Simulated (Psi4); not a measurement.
# AsH3 (SMILES [AsH3]) at MP2/cc-pVTZ (density fitting for correlation, ints tolerance 1e-06, sweep point 3)

What is the vertical ionisation energy of AsH3 at MP2/cc-pVTZ (density fitting for correlation, ints tolerance 1e-06, sweep point 3)? 

The results are computed with Psi4 1.11.

4 further runs of the same task are left out: 4 set aside as unsound or not needed.

## Step 1: Starting point

AsH3: 4 atoms, total charge 0, spin state singlet. As SMILES, `[AsH3]`. The coordinates come from a PBE0-D4/def2-TZVP relaxation.

Bond lengths: As1–H2 1.522 Å, As1–H3 1.522 Å, As1–H4 1.522 Å. Angles: H2–As1–H3 92.0°, H2–As1–H4 92.0°, H3–As1–H4 92.0°.

## Step 2: A single-point energy at MP2/cc-pVTZ (density fitting for correlation, ints tolerance 1e-06, sweep point 3)

calc.dat reads:

```
memory 1600 mb

molecule system {
  As    -0.215800     0.487600    -0.346000
  H      0.349900     0.630300     1.059400
  H     -1.068000    -0.705500     0.061100
  H      0.933900    -0.412500    -0.774500
  symmetry c1
}

set {
  basis           cc-pVTZ
  puream          true
  scf_type        direct
  num_frozen_docc 9
  ints_tolerance  1e-06
  maxiter         60
}

result, w = energy('mp2', return_wfn=True)
```

The run is started by

```bash
$ psi4 calc.dat calc.out -n 1
```

calc.out:

```text
[...]
  Running in c1 symmetry.
[...]
  Nuclear repulsion =   35.153177936618192
[...]
  Multiplicity = 1
[...]
  Nalpha       = 18
  Nbeta        = 18
[...]
    Number of basis functions: 85
[...]
   @DF-RHF iter   1: -2235.12868023803685   -2.94741e+00   2.13090e-02 ADIIS/DIIS
[...]
   @RHF iter  15: -2235.97338442105774    0.00000e+00   5.10336e-09 DIIS
[...]
    Orbital Energies [Eh]
    ---------------------
    Doubly Occupied:
       1A   -432.571805     2A    -56.296153     3A    -50.140825
       4A    -50.140825     5A    -50.140171     6A     -8.018915
       7A     -5.873308     8A     -5.873308     9A     -5.869756
      10A     -2.107643    11A     -2.107643    12A     -2.103238
      13A     -2.103237    14A     -2.100361    15A     -0.830166
      16A     -0.494782    17A     -0.494777    18A     -0.381575
[...]
  @RHF Final Energy: -2235.97338442105774
   => Energetics <=
    Nuclear Repulsion Energy =             35.1531779366181922
    One-Electron Energy =               -3186.9561489300976973
    Two-Electron Energy =                 915.8295865724215901
    Total Energy =                      -2235.9733844210577445
[...]
 Multipole Moments:
 ------------------------------------------------------------------------------------
     Multipole            Electronic (a.u.)      Nuclear  (a.u.)        Total (a.u.)
 ------------------------------------------------------------------------------------
 L = 1.  Multiply by 2.5417464519 to convert [e a0] to [Debye]
 Dipole X            :         -0.8252891            0.8719188            0.0466297
 Dipole Y            :          1.8647834           -1.9702011           -0.1054177
 Dipole Z            :         -1.3231814            1.3979791            0.0747978
 Magnitude           :                                                    0.1374115
[...]
```

It took 1.8 min on 1 thread of AMD EPYC, shared host; peak memory 0.62 GiB.

## Step 3: The doublet cation at the same level

ash3.in reads:

```
memory 1600 MB

molecule mol {
  1 2
  As    -0.215800     0.487600    -0.346000
  H      0.349900     0.630300     1.059400
  H     -1.068000    -0.705500     0.061100
  H      0.933900    -0.412500    -0.774500
  symmetry c1
}

set reference uhf
set puream true
set scf_type direct
set num_frozen_docc 9
set ints_tolerance 1e-06
set maxiter 150

result = energy("mp2/cc-pVTZ")
```

The run is started by

```bash
$ psi4 -n 1 ash3.in ash3.out
```

ash3.out:

```text
[...]
  Running in c1 symmetry.
[...]
  Nuclear repulsion =   35.153177936618192
[...]
  Multiplicity = 2
[...]
  Nalpha       = 18
  Nbeta        = 17
[...]
    Number of basis functions: 85
[...]
   @DF-UHF iter   1: -2235.01119133441489   -2.82992e+00   1.95436e-02 ADIIS/DIIS
[...]
   @UHF iter  18: -2235.62737331503195   -5.00222e-12   6.59223e-09 DIIS
[...]
   @S^2 Observed:                7.551004003E-01
[...]
    Orbital Energies [Eh]
    ---------------------
    Alpha Occupied:
       1A   -432.909483     2A    -56.631605     3A    -50.478642
       4A    -50.475582     5A    -50.475582     6A     -8.356590
       7A     -6.215920     8A     -6.206593     9A     -6.206593
      10A     -2.442536    11A     -2.442536    12A     -2.442530
      13A     -2.436995    14A     -2.436995    15A     -1.150153
      16A     -0.780522    17A     -0.780517    18A     -0.745588
    Alpha Virtual:
      19A     -0.127103    20A     -0.127099    21A     -0.078649
      22A      0.061665    23A      0.066828    24A      0.066829
      25A      0.102778    26A      0.118149    27A      0.118150
[...]
  @UHF Final Energy: -2235.62737331503195
   => Energetics <=
    Nuclear Repulsion Energy =             35.1531779366181922
    One-Electron Energy =               -3175.2465808201982327
    Two-Electron Energy =                 904.4660295685481515
    Total Energy =                      -2235.6273733150319458
  UHF NO Occupations:
  HONO-2 :   16  A 1.9996938
  HONO-1 :   17  A 1.9981274
[...]
 Multipole Moments:
 ------------------------------------------------------------------------------------
     Multipole            Electronic (a.u.)      Nuclear  (a.u.)        Total (a.u.)
 ------------------------------------------------------------------------------------
 L = 1.  Multiply by 2.5417464519 to convert [e a0] to [Debye]
 Dipole X            :         -0.8181659            0.8719188            0.0537528
 Dipole Y            :          1.8487448           -1.9702011           -0.1214562
 Dipole Z            :         -1.3118069            1.3979791            0.0861722
 Magnitude           :                                                    0.1583245
[...]
```

It took 2 min on 1 thread of AMD EPYC, shared host; peak memory 0.62 GiB.

## Step 4: Summary of results

At MP2/cc-pVTZ (density fitting for correlation, ints tolerance 1e-06, sweep point 3), 9 core orbitals frozen:

| quantity | value |
| --- | --- |
| singlet AsH3: total energy | -2236.20508 Eh |
| singlet AsH3: HOMO energy (Hartree–Fock orbitals) | -10.38 eV |
| singlet AsH3: LUMO energy (Hartree–Fock orbitals) | 3.57 eV |
| singlet AsH3: HOMO–LUMO gap (Hartree–Fock orbitals) | 13.96 eV |
| singlet AsH3: correlation energy (9 core orbitals frozen) | -231.7 mEh |
| doublet cation: total energy | -2235.82458 Eh |
| doublet cation: HOMO energy (Hartree–Fock orbitals) (highest over α and β) | -20.29 eV |
| doublet cation: LUMO energy (Hartree–Fock orbitals) (lowest over α and β) | -8.56 eV |
| doublet cation: correlation energy (9 core orbitals frozen) | -197.2 mEh |
| doublet cation: ⟨S²⟩ of the reference determinant | 0.755 |
| vertical ionisation energy (to the doublet cation) | 10.354 eV |

What this shows: Removing an electron at fixed nuclei costs 10.35 eV (999 kJ/mol).
